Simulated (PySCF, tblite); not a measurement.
# C₅H₁₂GeOSi: geometry, infrared bands and NMR shifts

Aim: predict the infrared bands and NMR shifts of C₅H₁₂GeOSi (`C=[C]([GeH3])[C@@H]1[SiH2][C@H]1OC`).

The runs use tblite 0.8.0 and PySCF 2.14.0, with density-fitted response routines of our own; the level of theory stands in each step. All values are computed, except where a source is named. Atoms count from 0, in the outputs and in this text.

## (1) The molecule as given

20 atoms, charge 0, multiplicity 1; geometry from: force field or distance geometry start.

Bonds of the start (Å): C0–C1 1.35, C1–Ge2 1.92, C1–C3 1.50, C3–Si4 1.92, Si4–C5 1.90, C5–O6 1.40, O6–C7 1.40, C5–C3 1.50, C0–H8 1.09, C0–H9 1.07, Ge2–H10 1.56, Ge2–H11 1.55, Ge2–H12 1.54, C3–H13 1.10, Si4–H14 1.46, Si4–H15 1.47, C5–H16 1.11, C7–H17 1.12, C7–H18 1.11, C7–H19 1.11.

## (2) Relaxing the molecule with GFN2-xTB

What the job is given:

```
{"job": {"kind": "relax", "xc": "GFN2-xTB", "basis": "xTB"}, "charge": 0, "multiplicity": 1}
C      2.047700     1.198200     1.299100
C      1.180700     0.713700     0.385300
Ge     1.781600     0.517800    -1.432100
C     -0.251600     0.450600     0.755800
Si    -0.481900    -0.881400     2.115500
C     -0.816700    -0.838900     0.247200
O     -2.190600    -0.781500    -0.025800
C     -2.355300    -0.490400    -1.384900
H      1.730900     1.370900     2.326300
H      3.057600     1.437800     1.029300
H      0.594700     0.058000    -2.336000
H      2.294600     1.883800    -1.944200
H      2.906300    -0.526100    -1.489700
H     -0.943400     1.305500     0.816200
H      0.667600    -1.742300     2.386600
H     -1.758900    -0.874900     2.852100
H     -0.178700    -1.541100    -0.331200
H     -1.929900    -1.303600    -2.027200
H     -1.917200     0.494500    -1.644500
H     -3.442700    -0.440000    -1.600700
```

Command:

```
$ OMP_NUM_THREADS=1 python probes_run.py task.json out
```

The driver reads the jobs from task.json and runs them one after another.

The program printed:

```text
step      E/eV     max force
  0    -664.53874    1.766
  1    -664.68704    0.983
  2    -664.77881    0.789
  3    -664.82148    0.438
  4    -664.85673    0.383
  5    -664.87606    0.388
  6    -664.89228    0.435
  7    -664.90687    0.325
  8    -664.91942    0.277
  9    -664.92945    0.262
 10    -664.93705    0.242
 11    -664.94328    0.182
 12    -664.94810    0.146
 13    -664.95119    0.153
 14    -664.95331    0.131
 15    -664.95504    0.093
 16    -664.95656    0.084
 17    -664.95790    0.084
 18    -664.95903    0.099
 19    -664.96005    0.100
 20    -664.96101    0.080
 21    -664.96182    0.054
 22    -664.96252    0.054
 23    -664.96321    0.062
 24    -664.96394    0.083
 25    -664.96473    0.077
 26    -664.96556    0.070
 27    -664.96650    0.076
 28    -664.96767    0.084
 29    -664.96915    0.097
 30    -664.97094    0.092
 31    -664.97300    0.112
 32    -664.97519    0.107
 33    -664.97717    0.089
 34    -664.97882    0.094
 35    -664.98029    0.090
 36    -664.98160    0.087
 37    -664.98260    0.090
 38    -664.98338    0.077
 39    -664.98411    0.052
 40    -664.98473    0.048
 41    -664.98520    0.049
 42    -664.98564    0.054
 43    -664.98616    0.051
 44    -664.98670    0.059
 45    -664.98722    0.057
 46    -664.98773    0.052
 47    -664.98824    0.041
 48    -664.98880    0.072
 49    -664.98939    0.069
 50    -664.98995    0.042
 51    -664.99024    0.044
 52    -664.99058    0.039
 53    -664.99099    0.059
 54    -664.99159    0.067
 55    -664.99238    0.074
 56    -664.99330    0.082
 57    -664.99414    0.070
 58    -664.99481    0.050
 59    -664.99542    0.051
 60    -664.99610    0.057
 61    -664.99698    0.077
 62    -664.99815    0.092
 63    -664.99958    0.087
 64    -665.00125    0.097
 65    -665.00321    0.125
 66    -665.00540    0.131
 67    -665.00702    0.172
 68    -665.00963    0.139
 69    -665.01173    0.079
 70    -665.01371    0.081
 71    -665.01466    0.093
 72    -665.01614    0.082
 73    -665.01713    0.074
 74    -665.01791    0.089
 75    -665.01856    0.078
 76    -665.01914    0.069
 77    -665.02005    0.068
 78    -665.02091    0.095
 79    -665.02194    0.092
 80    -665.02289    0.071
 81    -665.02388    0.075
 82    -665.02486    0.064
 83    -665.02567    0.059
 84    -665.02621    0.055
 85    -665.02664    0.055
 86    -665.02711    0.063
 87    -665.02773    0.092
 88    -665.02843    0.081
 89    -665.02908    0.077
 90    -665.02966    0.060
 91    -665.03023    0.061
 92    -665.03080    0.077
 93    -665.03123    0.059
 94    -665.03150    0.043
 95    -665.03169    0.043
 96    -665.03189    0.049
 97    -665.03211    0.047
 98    -665.03230    0.032
 99    -665.03244    0.028
100    -665.03255    0.029
101    -665.03267    0.028
102    -665.03283    0.031
103    -665.03302    0.041
104    -665.03326    0.056
105    -665.03351    0.058
106    -665.03372    0.044
107    -665.03388    0.043
108    -665.03400    0.026
109    -665.03413    0.035
110    -665.03431    0.043
111    -665.03456    0.045
112    -665.03489    0.042
113    -665.03522    0.045
114    -665.03554    0.049
115    -665.03588    0.052
116    -665.03633    0.048
117    -665.03689    0.046
118    -665.03748    0.059
119    -665.03810    0.061
120    -665.03886    0.074
121    -665.03986    0.092
122    -665.04102    0.104
123    -665.04196    0.097
124    -665.04282    0.071
125    -665.04342    0.056
126    -665.04436    0.056
127    -665.04527    0.057
128    -665.04641    0.078
129    -665.04768    0.094
130    -665.04881    0.109
131    -665.04964    0.117
132    -665.05103    0.075
133    -665.05184    0.050
134    -665.05239    0.047
135    -665.05293    0.056
136    -665.05365    0.066
137    -665.05448    0.063
138    -665.05526    0.060
139    -665.05613    0.078
140    -665.05715    0.103
141    -665.05841    0.082
142    -665.05986    0.068
143    -665.06112    0.087
144    -665.06233    0.111
145    -665.06446    0.120
146    -665.06648    0.092
147    -665.06833    0.106
148    -665.07016    0.091
149    -665.07238    0.109
150    -665.07533    0.148
151    -665.07820    0.187
152    -665.08170    0.148
153    -665.08545    0.118
154    -665.08833    0.116
155    -665.08998    0.109
156    -665.09219    0.136
157    -665.09442    0.190
158    -665.09669    0.116
159    -665.09879    0.089
160    -665.10091    0.089
161    -665.10298    0.133
162    -665.10447    0.099
163    -665.10593    0.109
164    -665.10705    0.095
165    -665.10797    0.112
166    -665.10895    0.101
167    -665.10980    0.057
168    -665.11057    0.050
169    -665.11121    0.082
170    -665.11197    0.094
171    -665.11269    0.116
172    -665.11371    0.140
173    -665.11508    0.113
174    -665.11645    0.100
175    -665.11753    0.112
176    -665.11832    0.080
177    -665.11912    0.058
178    -665.11985    0.057
179    -665.12047    0.046
180    -665.12086    0.036
181    -665.12118    0.036
182    -665.12150    0.044
183    -665.12179    0.041
184    -665.12207    0.044
185    -665.12235    0.036
186    -665.12255    0.029
187    -665.12266    0.018
188    -665.12272    0.017
189    -665.12277    0.016
190    -665.12283    0.018
191    -665.12290    0.021
192    -665.12297    0.020
193    -665.12304    0.022
194    -665.12314    0.029
195    -665.12325    0.029
196    -665.12334    0.019
197    -665.12340    0.018
198    -665.12345    0.014
199    -665.12349    0.019
200    -665.12355    0.024
201    -665.12360    0.024
202    -665.12366    0.023
203    -665.12373    0.016
204    -665.12379    0.013
205    -665.12384    0.016
206    -665.12388    0.013
207    -665.12390    0.012
208    -665.12392    0.010
```

Relaxation path: (not every step is listed)

| step | energy from step 0 (eV) | largest force (eV/Å) |
| --- | --- | --- |
| 0 | 0.0000 | 1.7664 |
| 1 | -0.1483 | 0.9831 |
| 2 | -0.2401 | 0.7885 |
| 3 | -0.2827 | 0.4379 |
| 4 | -0.3180 | 0.3832 |
| 5 | -0.3373 | 0.3875 |
| 6 | -0.3535 | 0.4349 |
| 7 | -0.3681 | 0.3252 |
| 8 | -0.3807 | 0.2768 |
| 27 | -0.4278 | 0.0764 |
| 46 | -0.4490 | 0.0517 |
| 65 | -0.4645 | 0.1246 |
| 84 | -0.4875 | 0.0550 |
| 103 | -0.4943 | 0.0407 |
| 122 | -0.5023 | 0.1041 |
| 141 | -0.5197 | 0.0824 |
| 160 | -0.5622 | 0.0892 |
| 179 | -0.5817 | 0.0463 |
| 198 | -0.5847 | 0.0145 |
| 203 | -0.5850 | 0.0157 |
| 204 | -0.5851 | 0.0133 |
| 205 | -0.5851 | 0.0163 |
| 206 | -0.5851 | 0.0127 |
| 207 | -0.5852 | 0.0115 |
| 208 | -0.5852 | 0.0099 |

Distances of close pairs at the start and the end, largest changes first:

| bond | before (Å) | after (Å) | change (Å) |
| --- | --- | --- | --- |
| Ge2–H10 | 1.561 | 1.500 | -0.062 |
| Ge2–H11 | 1.546 | 1.496 | -0.051 |
| C3–C5 | 1.497 | 1.540 | +0.043 |
| C1–C3 | 1.503 | 1.463 | -0.039 |
| Ge2–H12 | 1.536 | 1.499 | -0.037 |
| C1–Ge2 | 1.924 | 1.957 | +0.033 |
| Si4–H15 | 1.474 | 1.448 | -0.026 |
| C7–H17 | 1.120 | 1.098 | -0.023 |

The end geometry stands in the next job.

## (3) Vibrational analysis with GFN2-xTB

What the job is given:

```
{"job": {"kind": "ir", "xc": "GFN2-xTB", "basis": "xTB"}, "charge": 0, "multiplicity": 1}
C      1.387797     2.046358     0.724673
C      1.034031     0.822699     0.331737
Ge     2.172776    -0.113197    -0.956272
C     -0.176902     0.175610     0.837505
Si    -0.170486    -1.508547     1.736836
C     -0.820978    -0.982236     0.052701
O     -2.199302    -0.925274    -0.152574
C     -2.567554     0.006897    -1.143106
H      0.796110     2.619017     1.423848
H      2.284406     2.519883     0.358125
H      1.570410    -0.181779    -2.327772
H      3.465975     0.625325    -1.097478
H      2.483307    -1.523592    -0.556088
H     -0.905199     0.876869     1.240443
H      1.065369    -2.270013     1.777025
H     -1.132487    -1.653542     2.809934
H     -0.270175    -1.260796    -0.853909
H     -2.107822    -0.248391    -2.106605
H     -2.263038     1.023936    -0.870232
H     -3.651385    -0.038549    -1.231828
```

The program printed:

```text
mode    cm-1     km/mol
  1      43.7      0.09
  2      81.7      1.07
  3     114.7      3.42
  4     118.5      2.48
  5     149.2      0.08
  6     176.6      0.87
  7     207.1      6.03
  8     280.4      5.38
  9     315.9      1.95
 10     336.7      1.16
 11     357.8      5.36
 12     404.3      4.10
 13     452.2     11.35
 14     475.7     98.83
 15     509.9     83.87
 16     533.6     94.92
 17     552.2     78.09
 18     577.8     39.13
 19     643.3      9.03
 20     711.5    142.66
 21     741.0      3.20
 22     769.0    102.85
 23     787.5    380.66
 24     857.7    108.08
 25     865.6     30.40
 26     874.7    129.46
 27     886.1     20.15
 28     969.6     36.76
 29    1005.1      5.63
 30    1011.9     28.71
 31    1078.3     70.02
 32    1122.4     27.85
 33    1132.2      3.36
 34    1165.5     10.98
 35    1212.3     29.06
 36    1237.0     20.95
 37    1313.1     31.31
 38    1402.5      0.34
 39    1412.4      6.29
 40    1467.9      5.42
 41    1489.1      3.41
 42    1629.8     23.35
 43    1955.3    165.60
 44    2034.9    433.41
 45    2059.4    481.01
 46    2353.8    190.06
 47    2395.0    320.97
 48    2846.1     82.25
 49    2897.6     49.34
 50    2925.0     37.62
 51    2979.2     38.03
 52    3023.4     27.12
 53    3061.9     41.09
 54    3090.1     44.32
```

Which atoms move in the most intense modes:

| cm⁻¹ | km/mol | atoms |
| --- | --- | --- |
| 712 | 142.7 | H14 46 %, H15 43 % |
| 788 | 380.7 | H11 33 %, H12 32 %, H10 26 % |
| 875 | 129.5 | H10 48 %, H11 31 %, H12 14 % |
| 1955 | 165.6 | H10 39 %, H12 38 %, H11 22 % |
| 2035 | 433.4 | H10 54 %, H12 43 % |
| 2059 | 481.0 | H11 75 %, H12 18 % |
| 2354 | 190.1 | H14 94 % |
| 2395 | 321.0 | H15 93 % |

## (4) Nuclear shieldings: PBE0/pcSseg-1

The job, as its differences from that of step 3:

```diff
@@ -1,2 +1,2 @@
-{"job": {"kind": "ir", "xc": "GFN2-xTB", "basis": "xTB"}, "charge": 0, "multiplicity": 1}
+{"job": {"kind": "nmr", "xc": "PBE0", "basis": "pcSseg-1"}, "charge": 0, "multiplicity": 1}
 C      1.387797     2.046358     0.724673
```

With the program's defaults for keys left out, this is: GIAO PBE0/pcSseg-1 NMR shielding, non-relativistic, gas phase.

The program printed:

```text
coarse grid: 74576 points
cycle   1  E = -2638.2857635280  dE =  2.889e-01  |g| = 1.012e+00  |ddm| = 4.192e+00
cycle   2  E = -2638.1949113123  dE =  9.085e-02  |g| = 1.170e+00  |ddm| = 1.580e+00
cycle   3  E = -2638.3928757924  dE = -1.980e-01  |g| = 1.647e-01  |ddm| = 1.117e+00
cycle   4  E = -2638.3977325301  dE = -4.857e-03  |g| = 5.983e-02  |ddm| = 1.741e-01
cycle   5  E = -2638.3981779119  dE = -4.454e-04  |g| = 1.089e-02  |ddm| = 5.109e-02
cycle   6  E = -2638.3982023696  dE = -2.446e-05  |g| = 3.668e-03  |ddm| = 1.564e-02
cycle   7  E = -2638.3982056833  dE = -3.314e-06  |g| = 7.879e-04  |ddm| = 4.343e-03
final grid: 156680 points
cycle   8  E = -2638.3982139248  dE =  3.324e-08  |g| = 1.060e-03  |ddm| = 2.918e-03
cycle   9  E = -2638.3982134784  dE =  4.464e-07  |g| = 1.702e-03  |ddm| = 2.310e-03
cycle  10  E = -2638.3982141899  dE = -7.115e-07  |g| = 1.953e-04  |ddm| = 1.496e-03
cycle  11  E = -2638.3982141992  dE = -9.275e-09  |g| = 2.782e-05  |ddm| = 2.374e-04
cycle  12  E = -2638.3982141994  dE = -1.751e-10  |g| = 9.197e-06  |ddm| = 3.986e-05
converged SCF energy = -2638.3982141994

GIAO shielding tensors (ppm)
atom      isotropic    diamagn.    paramagn.     s11        s22        s33       span
  0 C       57.856     251.596    -193.740    -55.369     84.743    144.193    199.562
  1 C       32.512     260.773    -228.261    -79.335     22.037    154.836    234.171
  2 Ge    1571.761    2755.930   -1184.169   1460.846   1572.126   1682.312    221.465
  3 C      154.081     254.430    -100.349    116.329    137.871    208.042     91.713
  4 Si     480.222     882.504    -402.282    393.596    401.302    645.769    252.173
  5 C      117.140     252.984    -135.844     71.387     94.033    186.002    114.615
  6 O      306.622     393.125     -86.503    269.273    302.195    348.399     79.127
  7 C      126.071     246.961    -120.890     92.511    103.184    182.518     90.007
  8 H       25.568      31.499      -5.931     21.753     24.457     30.494      8.740
  9 H       26.115      30.584      -4.469     22.633     23.622     32.089      9.455
 10 H       27.735      29.920      -2.185     20.778     23.878     38.550     17.771
 11 H       28.225      29.646      -1.422     21.460     22.906     40.307     18.847
 12 H       28.108      30.012      -1.904     20.608     25.517     38.198     17.590
 13 H       29.248      34.638      -5.390     25.466     27.762     34.515      9.049
 14 H       28.716      31.108      -2.392     22.889     28.049     35.210     12.321
 15 H       28.766      30.990      -2.224     23.586     26.495     36.218     12.631
 16 H       27.911      33.860      -5.949     22.170     27.282     34.282     12.112
 17 H       28.490      30.341      -1.851     25.499     25.911     34.062      8.563
 18 H       28.188      31.868      -3.681     24.316     26.998     33.249      8.934
 19 H       28.005      28.324      -0.319     23.783     25.259     34.973     11.190
```

It took 2.4 min on 1 thread of Intel Xeon at 2.50GHz, shared host; peak memory 1.1 GiB.

The references, computed at this level on geometries of the same kind, shield at (ppm): ¹H TMS 31.72, ¹³C TMS 186.9, ²⁹Si TMS 349.2, ¹⁷O H2O 336.1, ⁷³Ge GeMe4 1331. Their shielding less the atom's gives the shift. The references are single molecules in the gas phase, so shifts against H2O, NH3, PH3, H3PO4 or CFCl3 are not on the usual liquid scales and can be off by tens of ppm. Atoms listed in one row are averaged.

| atoms | environment | σ (ppm) | δ (ppm) |
| --- | --- | --- | --- |
| C1 | fully substituted alkene carbon | 32.5 | 154.4 |
| C0 | terminal =CH2 carbon | 57.9 | 129.1 |
| C5 | three-membered-ring carbon | 117.1 | 69.8 |
| C7 | methyl carbon bonded to O | 126.1 | 60.9 |
| C3 | three-membered-ring carbon | 154.1 | 32.8 |
| H8 | hydrogen on a terminal =CH2 carbon | 25.57 | 6.15 |
| H9 | hydrogen on a terminal =CH2 carbon | 26.11 | 5.60 |
| H16 | hydrogen on a three-membered-ring carbon | 27.91 | 3.81 |
| H10, H11, H12 | hydrogen on a germanium bonded to C | 28.02 | 3.69 |
| H17, H18, H19 | hydrogen on a methyl carbon bonded to O | 28.23 | 3.49 |
| H14 | hydrogen on a silicon bonded to 2 C, in a 3-membered ring | 28.72 | 3.00 |
| H15 | hydrogen on a silicon bonded to 2 C, in a 3-membered ring | 28.77 | 2.95 |
| H13 | hydrogen on a three-membered-ring carbon | 29.25 | 2.47 |
| Ge2 | germanium bonded to C, 3 H | 1572 | -241 |
| Si4 | silicon bonded to 2 C, 2 H, in a 3-membered ring | 480.2 | -131.1 |
| O6 | ether oxygen | 306.6 | 29.5 |

Charges from the same density, by scheme (e):

| atoms | Mulliken | IAO | Hirshfeld | ESP fit |
| --- | --- | --- | --- | --- |
| C0 | -0.09 | -0.33 | -0.12 | -0.50 |
| C1 | -0.47 | -0.20 | -0.08 | 0.16 |
| Ge2 | 0.30 | 0.45 | 0.29 | 0.17 |
| C3 | -0.40 | -0.36 | -0.12 | -0.44 |
| Si4 | 0.56 | 0.63 | 0.30 | 0.25 |
| C5 | -0.07 | -0.15 | -0.05 | -0.28 |
| O6 | -0.49 | -0.38 | -0.14 | -0.21 |
| C7 | -0.03 | -0.20 | -0.04 | -0.15 |

Mayer bond orders: C0–C1 1.94, C1–Ge2 0.83, C1–C3 1.01, C3–Si4 0.87, Si4–C5 0.91, C5–O6 0.93, O6–C7 0.93, C5–C3 0.85.

Ring of atoms C3, Si4, C5: NICS(0) -24.7, NICS(1) -7.7, NICS(1)zz -17.1 ppm (means of both faces).

The two faces differ (NICS(1)zz -20.5 and -13.7 ppm).

In rings of three or four atoms NICS is ruled by the nearby σ bonds, so it says little on aromaticity.

## (5) Outcome

| quantity | value |
| --- | --- |
| strongest single infrared mode (GFN2-xTB) | 2059 cm⁻¹, 481 km/mol |
| zero-point energy (GFN2-xTB) | 90.2 kcal/mol |
| ¹³C shifts against TMS (PBE0/pcSseg-1) | 154.4, 129.1, 69.8, 60.9, 32.8 ppm |
| ¹H shifts against TMS (PBE0/pcSseg-1, means over atoms taken as alike) | 6.15, 5.60, 3.81, 3.69, 3.49, 3.00, 2.95, 2.47 ppm |
| ⁷³Ge shifts against GeMe4 (PBE0/pcSseg-1) | -241 ppm |
| ²⁹Si shifts against TMS (PBE0/pcSseg-1) | -131.1 ppm |
| ¹⁷O shifts against H2O (PBE0/pcSseg-1) | 29.5 ppm |

What this shows: The optimisation took 208 steps and gained 0.585 eV; among the close pairs (by a distance rule), Ge2–H10 changed most, from 1.561 to 1.500 Å. No mode is imaginary among the 54: a minimum at this level. The strongest single mode, at 2059 cm⁻¹, moves mainly H11. Unscaled tight-binding wavenumbers are off by several per cent, some by more. Its intensities can rank the bands wrongly. The most deshielded carbon is C1 (fully substituted alkene carbon), at 154.4 ppm: an sp2 carbon of a C=C bond. At PBE0/pcSseg-1: Shielding is most anisotropic at Si4 (span 252 ppm, paramagnetic term -402 ppm). Spin-orbit coupling is left out, which matters for shieldings and couplings at and beside the heavy atoms.
